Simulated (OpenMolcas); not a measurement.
# C7H14 (2,4-dimethyl-1-pentene): a chain of runs

Wanted: a single-point energy (HF/6-31G*), then the excited states (CASSCF(10,10)/6-31G*), then the excited states (CASPT2(10,10)/6-31G*) of C7H14 (2,4-dimethyl-1-pentene). 

The calculation is run with OpenMolcas 26.06.

### 1 The molecule

C7H14 has 21 atoms, charge 0, and is taken as a singlet. As SMILES, `C=C(C)CC(C)C`. Geometry: relaxed at GFN2-xTB. This is one conformer, not always the lowest.

Some bond lengths: C1–C2 1.323 Å, C2–C3 1.498 Å, C2–C4 1.508 Å, C4–C5 1.537 Å, C5–C6 1.527 Å, C5–C7 1.526 Å, C1–H8 1.077 Å, C1–H9 1.077 Å, C3–H10 1.089 Å, C3–H11 1.087 Å, C3–H12 1.090 Å, C4–H13 1.093 Å, C4–H14 1.092 Å, C5–H15 1.095 Å, C6–H16 1.088 Å, C6–H17 1.088 Å. Some angles: C1–C2–C3 122.3°, C1–C2–C4 121.6°, C3–C2–C4 116.1°, C2–C4–C5 112.7°, C4–C5–C6 110.1°, C4–C5–C7 111.1°, C6–C5–C7 110.4°, C2–C1–H8 122.1°, C2–C1–H9 121.8°, C2–C3–H10 110.6°.

### 2 The energy at HF/6-31G(d) (RICD fitting, Cartesian functions) (run 1)

step1.inp

```
* C7H14 Hartree-Fock
>>> EXPORT MOLCAS_PRINT=2
&GATEWAY
COORD
21
bohr
C      1.01848679    -3.88380293    -1.97022846
C      1.10273078    -1.38908098    -2.12571512
C      3.34262316    -0.01560914    -3.18065473
C     -1.07077551     0.23623466    -1.25954026
C     -1.41937329     0.19836455     1.62450306
C     -3.75299608     1.72698291     2.35941755
C      0.91751873     1.22707476     2.96530154
H      2.57146372    -5.05626460    -2.56619139
H     -0.61238465    -4.85963860    -1.24177683
H      4.02832918     1.38662434    -1.84008302
H      4.87033445    -1.31558953    -3.62417345
H      2.80533623     0.97851908    -4.90344245
H     -2.81593759    -0.44119436    -2.13172445
H     -0.77206651     2.18425884    -1.86933598
H     -1.69805120    -1.76438059     2.21717787
H     -5.43587279     0.97141371     1.45180099
H     -4.03762663     1.67497765     4.39461479
H     -3.53427918     3.69018159     1.78739745
H      0.64394307     1.20163905     5.00248300
H      2.56496306     0.08225978     2.52223636
H      1.28367206     3.16699201     2.38797131
BASIS
6-31G*
GROUP
NoSym
RICD
&SEWARD
&SCF
PRORBITALS
1 1
```

Command:

```sh
$ export MOLCAS_MEM=1860
$ pymolcas step1.inp > step1.log
```

The program printed (excerpt; [...] marks lines left out):

```text
--- Start Module: gateway ---
[...]
--- Stop Module: gateway /rc=_RC_ALL_IS_WELL_ ---
--- Start Module: seward ---
[...]
      Basis functions          133
--- Stop Module: seward /rc=_RC_ALL_IS_WELL_ ---
[...]
--- Start Module: scf ---
[...]
       Convergence after  11 Iterations
[...]
::    Total SCF energy                               -273.2082738948
[...]
      Total spin, S                                     0.0000000000
[...]
      Total electronic charge=   56.000000
      Total            charge=   -0.000000
[...]
      Dipole Moment (debye):
      Origin of the operator (angstrom)=    0.0082   -0.1126   -0.0941
                   X= -3.0930E-02               Y=  3.3630E-01               Z=  1.6491E-02           Total=  3.3812E-01
      Quadrupole Moment (debye*angstrom):
[...]
--- Stop Module: scf /rc=_RC_ALL_IS_WELL_ ---
[...]
```

Wall time 6.3 s (1 thread of Arm Neoverse V2, shared host); peak memory 0.084 GiB.

### 3 The vertical excitations at CASSCF(10,10)/6-31G(d) (RICD fitting, Cartesian functions, 3 states averaged) (run 2)

step2.inp

```
&GATEWAY
 Coord
 21
 bohr
 C      1.01848679    -3.88380293    -1.97022846
 C      1.10273078    -1.38908098    -2.12571512
 C      3.34262316    -0.01560914    -3.18065473
 C     -1.07077551     0.23623466    -1.25954026
 C     -1.41937329     0.19836455     1.62450306
 C     -3.75299608     1.72698291     2.35941755
 C      0.91751873     1.22707476     2.96530154
 H      2.57146372    -5.05626460    -2.56619139
 H     -0.61238465    -4.85963860    -1.24177683
 H      4.02832918     1.38662434    -1.84008302
 H      4.87033445    -1.31558953    -3.62417345
 H      2.80533623     0.97851908    -4.90344245
 H     -2.81593759    -0.44119436    -2.13172445
 H     -0.77206651     2.18425884    -1.86933598
 H     -1.69805120    -1.76438059     2.21717787
 H     -5.43587279     0.97141371     1.45180099
 H     -4.03762663     1.67497765     4.39461479
 H     -3.53427918     3.69018159     1.78739745
 H      0.64394307     1.20163905     5.00248300
 H      2.56496306     0.08225978     2.52223636
 H      1.28367206     3.16699201     2.38797131
 Basis = 6-31G*
 Group = NoSym
 RICD

&SEWARD

&RASSCF
 FileOrb = $CurrDir/step1.ScfOrb
 Spin = 1
 Nactel = 10 0 0
 Inactive = 23
 Ras2 = 10
 CIRoot = 3 3 1
 OrbListing = Nothing
 OrbAppear = Compact
```

Command:

```sh
$ export MOLCAS_MEM=1860
$ pymolcas step2.inp > step2.log
```

The program printed (excerpt; [...] marks lines left out):

```text
--- Start Module: gateway ---
[...]
--- Stop Module: gateway /rc=_RC_ALL_IS_WELL_ ---
--- Start Module: seward ---
[...]
      Basis functions          133
--- Stop Module: seward /rc=_RC_ALL_IS_WELL_ ---
[...]
--- Start Module: rasscf ---
[...]
      Number of active orbitals                 10
[...]
      Spin quantum number                      0.0
[...]
      Active orbitals                           10
[...]
      Number of CSFs                         19404
[...]
      Number of root(s) required                 3
[...]
      Convergence after 40 iterations
[...]
      printout of CI-coefficients larger than  0.05 for root  1
      energy=    -273.274856
      conf/sym  1111111111     Coeff  Weight
             1  2222200000  -0.96092 0.92336
             2  2222ud0000  -0.14446 0.02087
            27  2222020000   0.14329 0.02053
            72  2u22d20000  -0.05779 0.00334
           107  2220200200   0.06341 0.00402
[...]
      Natural orbitals and occupation numbers for root  1
      sym 1:   1.981127   1.999005   1.983059   1.981557   1.939362   0.062022   0.000713   0.018431   0.018045   0.016679
      Natural orbitals and occupation numbers for root  2
      sym 1:   1.974263   1.992230   1.981256   1.977685   1.244277   0.759812   0.025039   0.021577   0.005357   0.018504
      Natural orbitals and occupation numbers for root  3
      sym 1:   1.982058   1.988719   1.982629   1.979258   1.015762   0.032418   0.972146   0.019566   0.009723   0.017722
      ************************************************************************************************************************
      *                                                    Final results                                                     *
[...]
::    RASSCF root number  1 Total energy:   -273.27485644
::    RASSCF root number  2 Total energy:   -272.94203663
::    RASSCF root number  3 Total energy:   -272.92175839
[...]
      Total electronic charge=   56.000000
      Total            charge=   -0.000000
[...]
      Dipole Moment (debye):
      Origin of the operator (angstrom)=    0.0082   -0.1126   -0.0941
                   X=  1.7673E+00               Y=  2.1888E+00               Z= -1.6173E+00           Total=  3.2450E+00
      Quadrupole Moment (debye*angstrom):
[...]
--- Stop Module: rasscf /rc=_RC_ALL_IS_WELL_ ---
[...]
```

It took 46 s on 1 thread of Arm Neoverse V2, shared host; peak memory 0.084 GiB.

The roots found:

```
excited state  energy (eV)
            1        9.056
            2        9.608
```

### 4 The excited states at CASPT2(10,10)/6-31G(d) (RICD fitting, Cartesian functions, ipea shift 0.25 Eh, pt2 variant MS, 3 states averaged) (run 3)

step3.inp

```
* C7H14 CASPT2
>>> EXPORT MOLCAS_PRINT=2
&GATEWAY
Coord
21
bohr
C      1.01848679    -3.88380293    -1.97022846
C      1.10273078    -1.38908098    -2.12571512
C      3.34262316    -0.01560914    -3.18065473
C     -1.07077551     0.23623466    -1.25954026
C     -1.41937329     0.19836455     1.62450306
C     -3.75299608     1.72698291     2.35941755
C      0.91751873     1.22707476     2.96530154
H      2.57146372    -5.05626460    -2.56619139
H     -0.61238465    -4.85963860    -1.24177683
H      4.02832918     1.38662434    -1.84008302
H      4.87033445    -1.31558953    -3.62417345
H      2.80533623     0.97851908    -4.90344245
H     -2.81593759    -0.44119436    -2.13172445
H     -0.77206651     2.18425884    -1.86933598
H     -1.69805120    -1.76438059     2.21717787
H     -5.43587279     0.97141371     1.45180099
H     -4.03762663     1.67497765     4.39461479
H     -3.53427918     3.69018159     1.78739745
H      0.64394307     1.20163905     5.00248300
H      2.56496306     0.08225978     2.52223636
H      1.28367206     3.16699201     2.38797131
Basis=6-31G*
Group=NoSym
RICD
&SEWARD
&RASSCF
FileOrb=$CurrDir/step2.RasOrb
Spin=1
Nactel=10 0 0
Inactive=23
Ras2=10
CIRoot=3 3 1
OrbListing=Nothing
OrbAppear=Compact
&CASPT2
Multistate=all
Imaginary=0.2
&RASSI
NrOfJobIphs=1 all
IphNames
JOBMIX
EJob
```

Command:

```sh
$ export MOLCAS_MEM=1860
$ pymolcas step3.inp > step3.log
```

The program printed (excerpt; [...] marks lines left out):

```text
--- Start Module: gateway ---
[...]
--- Stop Module: gateway /rc=_RC_ALL_IS_WELL_ ---
[...]
      Basis functions          133
[...]
      Number of active orbitals                 10
[...]
      Spin quantum number                      0.0
[...]
      Active orbitals                           10
[...]
      Number of CSFs                         19404
[...]
      Number of root(s) required                 3
[...]
      Convergence after  7 iterations
[...]
      printout of CI-coefficients larger than  0.05 for root  1
      energy=    -273.274857
      conf/sym  1111111111     Coeff  Weight
             1  2222200000  -0.96092 0.92337
             2  2222ud0000  -0.14444 0.02086
            27  2222020000   0.14329 0.02053
            72  2u22d20000  -0.05779 0.00334
           107  2220200200   0.06340 0.00402
[...]
      Natural orbitals and occupation numbers for root  1
      sym 1:   1.981127   1.999006   1.983058   1.981557   1.939367   0.062016   0.000714   0.018431   0.018045   0.016679
      Natural orbitals and occupation numbers for root  2
      sym 1:   1.974262   1.992231   1.981256   1.977685   1.244316   0.759774   0.025039   0.021577   0.005356   0.018504
      Natural orbitals and occupation numbers for root  3
      sym 1:   1.982057   1.988724   1.982630   1.979259   1.015812   0.032426   0.972086   0.019565   0.009720   0.017721
      ************************************************************************************************************************
      *                                                    Final results                                                     *
[...]
::    RASSCF root number  1 Total energy:   -273.27485693
::    RASSCF root number  2 Total energy:   -272.94203295
[...]
      Total electronic charge=   56.000000
      Total            charge=   -0.000000
[...]
::    MS-CASPT2 Root  3     Total energy:   -273.78263012
[...]
::    RASSI State    1     Total energy:    -274.12989657992739
::    RASSI State    2     Total energy:    -273.83914213085711
::    RASSI State    3     Total energy:    -273.78263011939532
[...]
  SPIN-FREE ENERGIES:
  (Shifted by EMIN (a.u.) =       -274.1298965799)
 SF State       Relative EMIN(au)   Rel lowest level(eV)    D:o, cm**(-1)
     1             0.0000000000        0.0000000000              0.0000
     2             0.2907544491        7.9118316164          63813.2255
     3             0.3472664605        9.4496017878          76216.1784
[...]
```

It took 86 s on 1 thread of Arm Neoverse V2, shared host; peak memory 0.17 GiB.

The roots found:

```
excited state  energy (eV)  strength
            1        7.912    0.4858
            2        9.450    0.0087
```

### 5 What came out

| quantity | value |
| --- | --- |
| run 1, HF/6-31G*: total energy | -273.20827 Eh |
| run 1, HF/6-31G*: dipole moment | 0.34 D |
| run 1, HF/6-31G*: HOMO energy | -9.23 eV |
| run 1, HF/6-31G*: LUMO energy | 5.08 eV |
| run 1, HF/6-31G*: HOMO–LUMO gap | 14.31 eV |
| run 2, CASSCF(10,10)/6-31G*: energy of the lowest of 3 roots | -273.27486 Eh |
| run 2, CASSCF(10,10)/6-31G*: dipole moment (CASSCF density) | 0.22 D |
| run 2, CASSCF(10,10)/6-31G*: lowest excitation energy within this active space | 9.06 eV |
| run 3, CASPT2(10,10)/6-31G*: energy of the lowest of 3 roots | -274.12990 Eh |
| run 3, CASPT2(10,10)/6-31G*: dipole moment (CASSCF density) | 0.22 D |
| run 3, CASPT2(10,10)/6-31G*: lowest excitation energy within this active space | 7.91 eV |

What this shows: Mulliken charges (run 1, HF/6-31G*) run from -0.51 on C3 to +0.18 on H13. The orbitals (run 2, CASSCF(10,10)/6-31G*) are averaged over several states, so each root lies above its own optimum (it can stand above Hartree-Fock), and forces and dipoles share that bias. The basis has no diffuse functions, so Rydberg states are missing or pushed up, and the true lowest state may lie lower. The brightest of the 2 transitions from the ground state lies at 7.91 eV (157 nm, f = 0.486).
